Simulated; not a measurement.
# Nb: one candidate structure

Where does Nb go from the start given, dhcp type (P6_3/mmc, No. 194)?

Program: an electronic-structure code. Level of theory: DFT r2SCAN, scalar-relativistic, plane waves, PAW. These are calculated values, not measurements.

## Step 1: The system as given

The structure is hexagonal, space group P6_3/mmc (No. 194). Conventional cell: a = 3.036 Å, b = 3.036 Å, c = 9.791 Å, α = 90.00°, β = 90.00°, γ = 120.00°. Nb (site symmetry -3m) is surrounded by 12 Nb at 3.01 to 3.04 Å. Nb (site symmetry -6m2) is surrounded by 12 Nb at 3.01 to 3.04 Å.

Structure file:

```
Nb
1.0
     3.03573    0.00000    0.00000
    -1.51787    2.62902    0.00000
     0.00000    0.00000    9.79084
Nb
4
Cartesian
  0.0000 0.0000 0.0000
  0.0000 0.0000 4.8954
  0.0000 1.7527 7.3431
  1.5179 0.8763 2.4477
```

## Step 2: Quick check of gap, pressure and forces

input.yaml reads:

```yaml
crystal:
  lattice:
    - [3.0357324363, 0.0, 0.0]
    - [-1.5178662181, 2.6290214089, 0.0]
    - [0.0, 0.0, 9.7908362781]
  atoms:
    - { symbol: Nb, position: [0.0, 0.0, 0.0] }
    - { symbol: Nb, position: [0.0, 0.0, 0.5] }
    - { symbol: Nb, position: [0.3333333333, 0.6666666667, 0.75] }
    - { symbol: Nb, position: [0.6666666667, 0.3333333333, 0.25] }
basis:
  ecutwfc: 500
kpoints:
  mp_grid: { grid: [6, 6, 2] }
hamiltonian:
  xc: r2scan
scf:
  occupations: { method: gaussian, width: 0.1 }
  lower_state_search: "off"
output:
  forces: true
  stress: true
  eigenvalues: true
```

The program printed (excerpt; [...] marks lines left out):

```text
[...]
SCF converged after 7 iterations
Free energy (F): -18253.057866 eV
[...]
E sigma→0 (E₀):  -18253.046990 eV
Entropy (-TS):   -0.021751 eV (-5.438 meV/atom)
Fermi energy:    16.578989 eV
[...]
--- Forces (eV/Å), atoms counted from 1 ---
  atom   1  Nb     0.00000000     0.00000000     0.00000000
  atom   2  Nb    -0.00000000     0.00000000    -0.00000000
  atom   3  Nb     0.00000000     0.00000000     0.00000000
  atom   4  Nb     0.00000000    -0.00000000     0.00000000
[...]
--- Stress (GPa, compression-positive) ---
       -9.148079       0.000000       0.000000
        0.000000      -9.148079       0.000000
        0.000000       0.000000      -4.093667
  P = ⅓ Tr σ = -7.4633 GPa (-74.633 kbar)
--- Band table (eV; the first three rows and the last of 14) ---
[...]
```

Wall time 4.1 s (1 thread of an x86-64 CPU, shared host); peak memory 0.64 GiB.

The probe gives pressure -7.5 GPa, largest force 0.00 eV/Å, gap on this mesh none (metal). With stress or forces this large, a rough relaxation on a coarse mesh goes ahead of the careful one.

## Step 3: Rough relaxation on the coarse mesh

Edit input.yaml of step 2 so:

```diff
@@ -23 +23,6 @@
   eigenvalues: true
+relax:
+  adjacent_minimum: "off"
+  f_tol: 0.04
+  max_steps: 70
+  cell: { stress_tol: 0.4 }
```

The program printed:

```text
Warning: RAYON_NUM_THREADS=1 ignored (pool sized by the plan → 1); use --threads N
Engine: dft, x86_64-unknown-linux-gnu
Pseudopotentials: kind: paw
Pseudopotential: Nb, paw, valence charge 13, recommended cutoff 500 eV (meta_gga), Nb.paw
Functional definition: r2SCAN
  parameter k0 = 0.174
  parameter k1 = 0.065
  parameter a1 = 4.9479
  exchange = r2scan_x(k0 = k0, k1 = k1, a1 = a1)
  correlation = r2scan_c
Crystal: 4 atoms, lattice volume = 78.141 Å³
Basis set: ecut = 500 eV, 2003 PW (Γ), exchange–correlation on 96×96×288 points (64 copies of the dense FFT grid, shifted against one another)
Bands: 32, of which v1, the nominal top of the filled ones, is band 26 counted from 1 (25 counted from 0)
Symmetry: 24 space group operations
Space group: P63/mmc (ITA 194), of the structure as read, at distance tolerance 4.3e-5 Å
k-points: 14 of 72
Non-local potential: Nb, projectors of the file, l = 0: 3, l = 1: 2, l = 2: 2, l = 3: 1
PAW form: soft (Blöchl's): semilocal exchange-correlation on the pseudo side does not see the compensation charge
PAW frozen core: Nb, regenerated for the run's functional (the file was generated under x = pbe(κ = 0.804, μ = 0.2195149727645171), c = pbe(β = 0.06672455060314922))
PAW one-centre angular grid: Nb, 590 points (default); XC on 160 Gauss nodes
Initial density: superposition of atomic densities (neutral atoms: chi_scale 0, normalization atom), corrected by the library's trained network
Initial wavefunctions: pseudopotential atomic-orbital guess
Functional: x = r2scan, c = r2scan; τ floored in thin density (d = 2e-4 eV/Å³)
SCF iter   1: F=-18252.906183 eV  HF=-18253.069424 eV  |F-HF|=1.63e-1  |Δ(HF+E_count)|=         —  Δρ=1.15e-2  dr2=2.07e-1  dr2_τ=4.79e-2  ethr=1.77e-3  ⟨swp⟩=4.3  Hψ=1696  notcnv=0
preconditioner: auto → Kerker (q_TF=auto, 2.549 Å⁻¹)  [metal: Δε(μ)=0.043 eV  Ē_g=3.372 eV  σ=0.100 eV  W_gap=0.23  n_scr=24 (ndim 8)  ℏωp=18.8 eV  f_vac=0.000  D(μ)=3.46/eV (n_scr^D=38)]
SCF iter   2: F=-18253.038572 eV  HF=-18253.058463 eV  |F-HF|=1.99e-2  |Δ(HF+E_count)|=   1.10e-2  Δρ=5.97e-3  dr2=3.28e-2  dr2_τ=9.41e-3  ethr=3.98e-4  ⟨swp⟩=1.6  Hψ=629  notcnv=0
preconditioner: auto → Resta (q_TF=auto, 2.549 Å⁻¹)  ε∞=32.3  [insulator: Δε(μ)=0.120 eV  Ē_g=3.360 eV  σ=0.100 eV  W_gap=0.58  n_scr=24 (ndim 8)  ℏωp=18.8 eV  f_vac=0.000  D(μ)=4.52/eV (n_scr^D=52)  ε∞_Penn≈32.3]
SCF iter   3: F=-18253.052543 eV  HF=-18253.058077 eV  |F-HF|=5.53e-3  |Δ(HF+E_count)|=   3.87e-4  Δρ=3.29e-3  dr2=9.77e-3  dr2_τ=1.02e-3  ethr=6.31e-5  ⟨swp⟩=2.0  Hψ=614  notcnv=0
SCF iter   4: F=-18253.057744 eV  HF=-18253.057728 eV  |F-HF|=1.61e-5  |Δ(HF+E_count)|=   3.49e-4  Δρ=9.15e-4  dr2=4.95e-4  dr2_τ=2.58e-5  ethr=1.88e-5  ⟨swp⟩=2.5  Hψ=748  notcnv=0
SCF iter   5: F=-18253.057840 eV  HF=-18253.057867 eV  |F-HF|=2.67e-5  |Δ(HF+E_count)|=   1.39e-4  Δρ=2.13e-4  dr2=5.40e-5  dr2_τ=2.14e-6  ethr=9.51e-7  ⟨swp⟩=2.8  Hψ=773  notcnv=0
SCF iter   6: F=-18253.057866 eV  HF=-18253.057866 eV  |F-HF|=2.98e-10  |Δ(HF+E_count)|=   1.15e-6  Δρ=1.79e-5  dr2=2.50e-7  dr2_τ=3.18e-8  ethr=1.04e-7  ⟨swp⟩=2.5  Hψ=674  notcnv=0  defer=1
SCF iter   7: F=-18253.057866 eV  HF=-18253.057866 eV  |F-HF|=8.12e-9  |Δ(HF+E_count)|=   3.06e-8  Δρ=3.66e-6  dr2=1.68e-8  dr2_τ=5.33e-10  ethr=1.92e-10  ⟨swp⟩=5.8  Hψ=1659  notcnv=0
SCF 1 converged in 7 iterations: F = -18253.057866 eV  dr2 = 1.68e-8
relax step   1: F+E_penalty+E_count = -18253.05786573 eV  Δ(F+E_penalty+E_count) = +0.000e0 eV  max|allowed force component| = 6.014e-17 eV/Å  Δτ_max = 0.0000 Å  P = -7.463 GPa  Ω = 78.141 Å³  (7 SCF iters, dr2 threshold 1.00e-7 eV, accepted)
Crystal: 4 atoms, lattice volume = 69.594 Å³
Basis set: ecut = 500 eV, 1763 PW (Γ), exchange–correlation on 96×96×288 points (64 copies of the dense FFT grid, shifted against one another)
Initial density: handed on by an earlier stage of this run
Initial wavefunctions: those handed on with the density
iter 1 solved again at ethr=2.39e-5 eV; its pass at ethr=3.10e-3 eV (dr2=1.24e-2 eV) is discarded
SCF iter   1: F=-18252.977719 eV  HF=-18252.161100 eV  |F-HF|=8.17e-1  |Δ(HF+E_count)|=         —  Δρ=5.52e-3  dr2=1.25e-2  dr2_τ=7.54e-1  ethr=2.39e-5  ⟨swp⟩=1.5  Hψ=2812  notcnv=0
preconditioner: auto → Kerker (q_TF=auto, 2.599 Å⁻¹)  [metal: Δε(μ)=0.039 eV  Ē_g=3.749 eV  σ=0.100 eV  W_gap=0.22  n_scr=24 (ndim 8)  ℏωp=19.9 eV  f_vac=0.000  D(μ)=7.51/eV (n_scr^D=96)]
SCF iter   2: F=-18253.024326 eV  HF=-18253.018782 eV  |F-HF|=5.54e-3  |Δ(HF+E_count)|=   8.58e-1  Δρ=3.93e-3  dr2=4.43e-3  dr2_τ=7.87e-4  ethr=2.39e-5  ⟨swp⟩=2.0  Hψ=952  notcnv=0
SCF iter   3: F=-18253.025138 eV  HF=-18253.024366 eV  |F-HF|=7.72e-4  |Δ(HF+E_count)|=   5.58e-3  Δρ=1.89e-3  dr2=1.15e-3  dr2_τ=1.36e-4  ethr=8.51e-6  ⟨swp⟩=2.5  Hψ=786  notcnv=0
SCF iter   4: F=-18253.025231 eV  HF=-18253.025375 eV  |F-HF|=1.44e-4  |Δ(HF+E_count)|=   1.01e-3  Δρ=3.45e-4  dr2=1.93e-4  dr2_τ=2.26e-5  ethr=2.21e-6  ⟨swp⟩=3.0  Hψ=898  notcnv=0
SCF iter   5: F=-18253.025366 eV  HF=-18253.025367 eV  |F-HF|=4.26e-7  |Δ(HF+E_count)|=   8.30e-6  Δρ=1.63e-4  dr2=1.78e-5  dr2_τ=1.84e-6  ethr=3.71e-7  ⟨swp⟩=1.8  Hψ=508  notcnv=0
SCF iter   6: F=-18253.025373 eV  HF=-18253.025373 eV  |F-HF|=2.39e-7  |Δ(HF+E_count)|=   6.15e-6  Δρ=3.02e-5  dr2=4.23e-7  dr2_τ=2.24e-7  ethr=3.42e-8  ⟨swp⟩=2.6  Hψ=776  notcnv=0
SCF iter   7: F=-18253.025373 eV  HF=-18253.025373 eV  |F-HF|=1.10e-8  |Δ(HF+E_count)|=   3.94e-7  Δρ=7.02e-6  dr2=2.34e-8  dr2_τ=2.40e-9  ethr=7.69e-10  ⟨swp⟩=5.3  Hψ=1616  notcnv=0
SCF 2 converged in 7 iterations: F = -18253.025373 eV  dr2 = 2.34e-8
relax step   2: F+E_penalty+E_count = -18253.02537320 eV  Δ(F+E_penalty+E_count) = +3.249e-2 eV  max|allowed force component| = 6.650e-17 eV/Å  Δτ_max = 0.0000 Å  P = +12.663 GPa  Ω = 69.594 Å³  energy of the carried Pulay correction = +5.379e-3 eV  (7 SCF iters, dr2 threshold 4.00e-7 eV, rejected (line search))
Crystal: 4 atoms, lattice volume = 74.748 Å³
Basis set: ecut = 500 eV, 1931 PW (Γ), exchange–correlation on 96×96×288 points (64 copies of the dense FFT grid, shifted against one another)
iter 1 solved again at ethr=5.02e-6 eV; its pass at ethr=3.10e-3 eV (dr2=2.61e-3 eV) is discarded
SCF iter   1: F=-18253.174434 eV  HF=-18252.708712 eV  |F-HF|=4.66e-1  |Δ(HF+E_count)|=         —  Δρ=2.24e-3  dr2=2.60e-3  dr2_τ=2.94e-1  ethr=5.02e-6  ⟨swp⟩=2.7  Hψ=2731  notcnv=0
preconditioner: auto → Kerker (q_TF=auto, 2.568 Å⁻¹)  [metal: Δε(μ)=0.060 eV  Ē_g=3.479 eV  σ=0.100 eV  W_gap=0.32  n_scr=26 (ndim 8)  ℏωp=19.2 eV  f_vac=0.000  D(μ)=4.17/eV (n_scr^D=50)]
SCF iter   2: F=-18253.192105 eV  HF=-18253.191536 eV  |F-HF|=5.69e-4  |Δ(HF+E_count)|=   4.83e-1  Δρ=2.42e-3  dr2=2.56e-3  dr2_τ=3.15e-4  ethr=5.00e-6  ⟨swp⟩=2.0  Hψ=952  notcnv=0
SCF iter   3: F=-18253.192773 eV  HF=-18253.192479 eV  |F-HF|=2.95e-4  |Δ(HF+E_count)|=   9.43e-4  Δρ=1.22e-3  dr2=5.65e-4  dr2_τ=7.97e-5  ethr=4.93e-6  ⟨swp⟩=2.4  Hψ=666  notcnv=0
SCF iter   4: F=-18253.192653 eV  HF=-18253.192933 eV  |F-HF|=2.80e-4  |Δ(HF+E_count)|=   4.54e-4  Δρ=4.02e-4  dr2=3.46e-4  dr2_τ=3.72e-5  ethr=1.09e-6  ⟨swp⟩=3.0  Hψ=904  notcnv=0
SCF iter   5: F=-18253.192924 eV  HF=-18253.192910 eV  |F-HF|=1.38e-5  |Δ(HF+E_count)|=   2.33e-5  Δρ=2.22e-4  dr2=1.93e-5  dr2_τ=2.46e-6  ethr=6.66e-7  ⟨swp⟩=1.6  Hψ=533  notcnv=0
SCF iter   6: F=-18253.192927 eV  HF=-18253.192927 eV  |F-HF|=5.33e-8  |Δ(HF+E_count)|=   1.67e-5  Δρ=4.84e-5  dr2=1.24e-6  dr2_τ=2.00e-7  ethr=3.70e-8  ⟨swp⟩=3.0  Hψ=890  notcnv=0
SCF iter   7: F=-18253.192926 eV  HF=-18253.192926 eV  |F-HF|=3.68e-8  |Δ(HF+E_count)|=   7.46e-8  Δρ=1.93e-5  dr2=2.38e-7  dr2_τ=1.57e-8  ethr=2.39e-9  ⟨swp⟩=2.0  Hψ=698  notcnv=0
SCF iter   8: F=-18253.192926 eV  HF=-18253.192926 eV  |F-HF|=3.64e-11  |Δ(HF+E_count)|=   3.45e-8  Δρ=9.52e-6  dr2=4.75e-8  dr2_τ=4.62e-9  ethr=4.59e-10  ⟨swp⟩=1.1  Hψ=449  notcnv=0
SCF iter   9: F=-18253.192927 eV  HF=-18253.192927 eV  |F-HF|=7.71e-10  |Δ(HF+E_count)|=   1.11e-8  Δρ=3.10e-6  dr2=4.58e-9  dr2_τ=4.63e-10  ethr=9.13e-11  ⟨swp⟩=2.5  Hψ=712  notcnv=0
SCF iter  10: F=-18253.192927 eV  HF=-18253.192927 eV  |F-HF|=7.28e-12  |Δ(HF+E_count)|=   1.86e-9  Δρ=1.19e-7  dr2=1.04e-11  dr2_τ=8.11e-13  ethr=4.92e-12  ⟨swp⟩=4.3  Hψ=1401  notcnv=0
SCF 3 converged in 10 iterations: F = -18253.192927 eV  dr2 = 1.04e-11
relax step   3: F+E_penalty+E_count = -18253.19292651 eV  Δ(F+E_penalty+E_count) = -1.351e-1 eV  max|allowed force component| = 2.255e-17 eV/Å  Δτ_max = 0.0000 Å  P = -0.638 GPa  Ω = 74.748 Å³  energy of the carried Pulay correction = +2.066e-3 eV  (10 SCF iters, accepted)
[... 12 lines left out ...]
relax step   4: F+E_penalty+E_count = -18253.24662757 eV  Δ(F+E_penalty+E_count) = -5.370e-2 eV  max|allowed force component| = 5.435e-17 eV/Å  Δτ_max = 0.0000 Å  P = +2.466 GPa  Ω = 73.174 Å³  energy of the carried Pulay correction = +3.061e-3 eV  (7 SCF iters, dr2 threshold 4.00e-7 eV, accepted)
[... 12 lines left out ...]
relax step   5: F+E_penalty+E_count = -18253.31771466 eV  Δ(F+E_penalty+E_count) = -7.109e-2 eV  max|allowed force component| = 2.255e-17 eV/Å  Δτ_max = 0.0000 Å  P = +3.641 GPa  Ω = 72.290 Å³  energy of the carried Pulay correction = +3.638e-3 eV  (7 SCF iters, dr2 threshold 4.00e-7 eV, accepted)
[... 12 lines left out ...]
relax step   6: F+E_penalty+E_count = -18253.28495395 eV  Δ(F+E_penalty+E_count) = +3.276e-2 eV  max|allowed force component| = 1.388e-17 eV/Å  Δτ_max = 0.0000 Å  P = +4.144 GPa  Ω = 72.403 Å³  energy of the carried Pulay correction = +3.580e-3 eV  (7 SCF iters, dr2 threshold 4.00e-7 eV, rejected (line search))
[... 14 lines left out ...]
relax step   7: F+E_penalty+E_count = -18253.35090644 eV  Δ(F+E_penalty+E_count) = -3.319e-2 eV  max|allowed force component| = 2.458e-17 eV/Å  Δτ_max = 0.0000 Å  P = +0.038 GPa  Ω = 73.877 Å³  energy of the carried Pulay correction = +2.636e-3 eV  (9 SCF iters, accepted)
[... 9 lines left out ...]
relax step   8: F+E_penalty+E_count = -18253.35122583 eV  Δ(F+E_penalty+E_count) = -3.194e-4 eV  max|allowed force component| = 4.424e-17 eV/Å  Δτ_max = 0.0000 Å  P = -0.000 GPa  Ω = 73.902 Å³  energy of the carried Pulay correction = +2.620e-3 eV  (5 SCF iters, dr2 threshold 4.00e-7 eV, accepted)
Basis set: ecut = 500 eV, 1863 PW (Γ), exchange–correlation on 96×96×320 points (64 copies of the dense FFT grid, shifted against one another)
Initial wavefunctions: pseudopotential atomic-orbital guess (no wavefunctions were taken with the density)
iter 1 solved again at ethr=2.72e-8 eV; its pass at ethr=3.10e-3 eV (dr2=1.42e-5 eV) is discarded
SCF iter   1: F=-18253.350084 eV  HF=-18253.350050 eV  |F-HF|=3.33e-5  |Δ(HF+E_count)|=         —  Δρ=3.90e-4  dr2=1.20e-5  dr2_τ=1.35e-4  ethr=2.72e-8  ⟨swp⟩=3.4  Hψ=2983  notcnv=0
preconditioner: auto → Kerker (q_TF=auto, 2.573 Å⁻¹)  [metal: Δε(μ)=0.012 eV  Ē_g=3.667 eV  σ=0.100 eV  W_gap=0.07  n_scr=14 (ndim 8)  ℏωp=19.3 eV  f_vac=0.000  D(μ)=5.59/eV (n_scr^D=66)]
SCF iter   2: F=-18253.350086 eV  HF=-18253.350080 eV  |F-HF|=6.03e-6  |Δ(HF+E_count)|=   2.94e-5  Δρ=2.06e-4  dr2=3.36e-6  dr2_τ=4.90e-6  ethr=2.31e-8  ⟨swp⟩=2.9  Hψ=890  notcnv=0
SCF iter   3: F=-18253.350085 eV  HF=-18253.350085 eV  |F-HF|=5.42e-8  |Δ(HF+E_count)|=   5.14e-6  Δρ=1.65e-5  dr2=4.03e-8  dr2_τ=5.14e-8  ethr=6.47e-9  ⟨swp⟩=2.4  Hψ=826  notcnv=0
SCF iter   4: F=-18253.350085 eV  HF=-18253.350085 eV  |F-HF|=2.44e-9  |Δ(HF+E_count)|=   7.55e-8  Δρ=2.24e-6  dr2=5.57e-9  dr2_τ=1.62e-9  ethr=4.92e-12  ⟨swp⟩=5.4  Hψ=1797  notcnv=0
SCF iter   5: F=-18253.350085 eV  HF=-18253.350085 eV  |F-HF|=7.71e-10  |Δ(HF+E_count)|=   1.31e-9  Δρ=1.06e-6  dr2=1.86e-10  dr2_τ=7.50e-11  ethr=4.92e-12  ⟨swp⟩=4.0  Hψ=1309  notcnv=0
SCF 9 converged in 5 iterations: F = -18253.350085 eV  dr2 = 1.86e-10
relax step   9: F+E_penalty+E_count = -18253.35008507 eV  Δ(F+E_penalty+E_count) = +1.141e-3 eV  max|allowed force component| = 4.452e-17 eV/Å  Δτ_max = 0.0000 Å  P = -0.015 GPa  Ω = 73.902 Å³  stress off target by 1.09e-1 GPa  SCF on the basis re-selected at this cell (its energy is not comparable with the rows above)  (5 SCF iters)
basis re-selected at this cell: Δ(F+E_penalty+E_count) = +1.141e-3 eV, ΔP = -0.015 GPa vs the last step (what re-selecting the basis moved, of the pressure what is left beyond the Pulay correction that the steps carried, after the strain that the cell walked since its last selection, with what the two solves' SCF thresholds leave and, on support functions, any second-order correction that the steps lacked; it is no measure of the basis error at this ecutwfc). The dense FFT grid was sized anew with the basis: this SCF ran on 24×24×80 points, the steps before it on 24×24×72, so part of this shift can come from that change (see relax.cell in the input reference). This SCF's stress stands 1.09e-1 GPa from its target on what of the cell is left free (relax.cell.stress_tol is 4.00e-1 GPa) and its largest allowed force component is 4.45e-17 eV/Å (relax.f_tol is 4.00e-2 eV/Å): within both
SCF converged after 5 iterations
Free energy (F): -18253.350085 eV
Harris-Foulkes:  -18253.350085 eV  (|F-HF|=7.71e-10)
Internal energy: -18253.322135 eV  (E = F + TS)
E sigma→0 (E₀):  -18253.336110 eV
Entropy (-TS):   -0.027950 eV (-6.988 meV/atom)
Fermi energy:    17.674494 eV
--- Per-component energies (eV) ---
  E_band       = -338.842019
  E_kinetic    = 1576.323770
  E_local      = -2860.861573  (includes V_loc(G=0)·N_el)
  E_nonlocal   = 479.266375
  E_hartree    = 893.317862
  E_xc         = -678.110971
  E_vxc        = -946.363548  (∫ρ·V_xc dr)
  E_paw        = -12361.315829  (= ΣΔE_a)
  E_vpaw       = -433.560766  (= ΣTr[D̂ρ^β])
  E_aug_tail   = 0.000016  (compensation charges beyond the density's cutoff)
  E_vtau       = 59.717791  (kinetic-family band-sum trace: ∫τ·v_τ [+ j·A + Jᵃ·Aᵃ] dr)
  E_ewald      = -5301.172064
  E_core_change = -0.769723  (= ΣΔE_core)
  E_smearing   = -0.027950  (= −TS)
  E_closure    = -0.000000  (closes the sum)
  Σ components = -18253.350085   (vs F -18253.350085, Δ=0.00e0)
--- Forces (eV/Å), atoms counted from 1 ---
  atom   1  Nb    -0.00000000    -0.00000000    -0.00000000
  atom   2  Nb     0.00000000    -0.00000000     0.00000000
  atom   3  Nb    -0.00000000     0.00000000     0.00000000
  atom   4  Nb    -0.00000000    -0.00000000     0.00000000
  max |Σ_I F_I| component: 1.85e-17 eV/Å
--- Stress (GPa, compression-positive) ---
       -0.077299      -0.000000       0.000000
        0.000000      -0.077299       0.000000
        0.000000       0.000000       0.109238
  P = ⅓ Tr σ = -0.0151 GPa (-0.151 kbar)
--- Band table (eV; the first three rows and the last of 14) ---
  k-point 0: bands = ["-38.9299", "-38.8859", "-38.8394", "-38.7945", "-14.7216", "-14.2818", "-14.2389", "-13.7719", "-13.4240", "-13.4240", "-13.4024", "-13.4024", "-13.3579", "-13.3579", "-13.3360", "-13.3360", "11.0440", "12.6348", "12.6759", "13.4520", "16.0676", "16.0738", "16.3270", "17.7004", "17.9863", "17.9863", "18.0906", "18.0906", "18.2627", "18.2627", "18.3783", "18.3783"]
  k-point 1: bands = ["-38.9130", "-38.9130", "-38.8118", "-38.8118", "-14.5894", "-14.5894", "-13.9178", "-13.9178", "-13.4149", "-13.4149", "-13.4149", "-13.4149", "-13.3452", "-13.3452", "-13.3452", "-13.3452", "11.5347", "11.5347", "13.3572", "13.3572", "16.1651", "16.1651", "16.8884", "16.8884", "18.0477", "18.0477", "18.0477", "18.0477", "18.3048", "18.3048", "18.3048", "18.3048"]
  k-point 2: bands = ["-38.8606", "-38.8233", "-38.7768", "-38.7388", "-14.6067", "-14.2477", "-14.2097", "-13.8213", "-13.7810", "-13.7546", "-13.7490", "-13.7164", "-13.5230", "-13.4911", "-13.4465", "-13.4140", "12.0438", "13.5143", "13.5431", "14.4271", "15.8758", "15.9763", "16.4200", "16.7602", "17.0816", "17.3565", "17.4811", "18.0414", "18.9513", "18.9878", "19.2460", "19.3274"]
  k-point 13: bands = ["-38.5982", "-38.5982", "-38.5517", "-38.5517", "-14.5531", "-14.5531", "-14.4792", "-14.4792", "-14.4681", "-14.4681", "-14.3791", "-14.3791", "-13.9408", "-13.9408", "-13.9038", "-13.9038", "15.0095", "15.0095", "15.7419", "15.7419", "16.0186", "16.0186", "16.0507", "16.0507", "17.0560", "17.0560", "17.1104", "17.1104", "18.6922", "18.6922", "19.4523", "19.4523"]
--- Relaxed structure (8 steps of the walk, 6 accepted, 1 SCFs on fresh bases) ---
  F+E_penalty+E_count = -18253.35008507 eV   max|allowed force component| = 4.452e-17 eV/Å   (the final SCF, on the basis selected at the relaxed cell)
  cell:  # Å, volume = 73.9025 Å³
    - [2.834433775239009, -2.6953228434671147e-11, 0.0]
    - [-1.4172168875961624, 2.4546916547150905, 0.0]
    - [0.0, 0.0, 10.62173902178796]
  atoms:
    - { symbol: Nb, position: [-1.9935300333019616e-34, 7.058572218622347e-36, -1.3830989035903513e-35] }
    - { symbol: Nb, position: [-1.6101073683469516e-34, -2.728042777409261e-35, 0.4999999999999999] }
    - { symbol: Nb, position: [0.33333333333333326, 0.6666666666666666, 0.7499999999999998] }
    - { symbol: Nb, position: [0.6666666666666666, 0.33333333333333326, 0.24999999999999994] }
```

It took 36 s on 1 thread of an x86-64 CPU, shared host; peak memory 0.68 GiB.

Relaxation path:

| step | E - E(step 1) (eV/cell) | largest force component (eV/Å) | pressure (GPa) | volume (Å³) |
| --- | --- | --- | --- | --- |
| 1 | 0.0000 | 0.0000 | -7.46 | 78.14 |
| 2 | 0.0325 | 0.0000 | 12.66 | 69.59 |
| 3 | -0.1351 | 0.0000 | -0.64 | 74.75 |
| 4 | -0.1888 | 0.0000 | 2.47 | 73.17 |
| 5 | -0.2598 | 0.0000 | 3.64 | 72.29 |
| 6 | -0.2271 | 0.0000 | 4.14 | 72.40 |
| 7 | -0.2930 | 0.0000 | 0.04 | 73.88 |
| 8 | -0.2934 | 0.0000 | 0.00 | 73.90 |
| 9 | -0.2922 | 0.0000 | -0.02 | 73.90 |

Step 1 is the start. Step 9 repeats the geometry before it on a plane-wave basis chosen anew for that cell, so its energy need not be comparable with the rows above. The walk judges its steps with a correction for the finite basis (Pulay term) that this column leaves out, so accepted steps can climb here and lower ones be refused.

|  | before | after | change |
| --- | --- | --- | --- |
| a (Å) | 3.036 | 2.834 | -6.6 % |
| b (Å) | 3.036 | 2.834 | -6.6 % |
| c (Å) | 9.791 | 10.622 | +8.5 % |
| volume (Å³/atom) | 19.54 | 18.48 | -5.4 % |
| shortest distance (Å) | 3.011 | 2.834 | -5.8 % |
| space group (0.01 Å) | P6_3/mmc | P6_3/mmc | same |

The run keeps the 24 symmetry operations of the start, so it could not have lowered the symmetry.

[end of part 1 of 2]
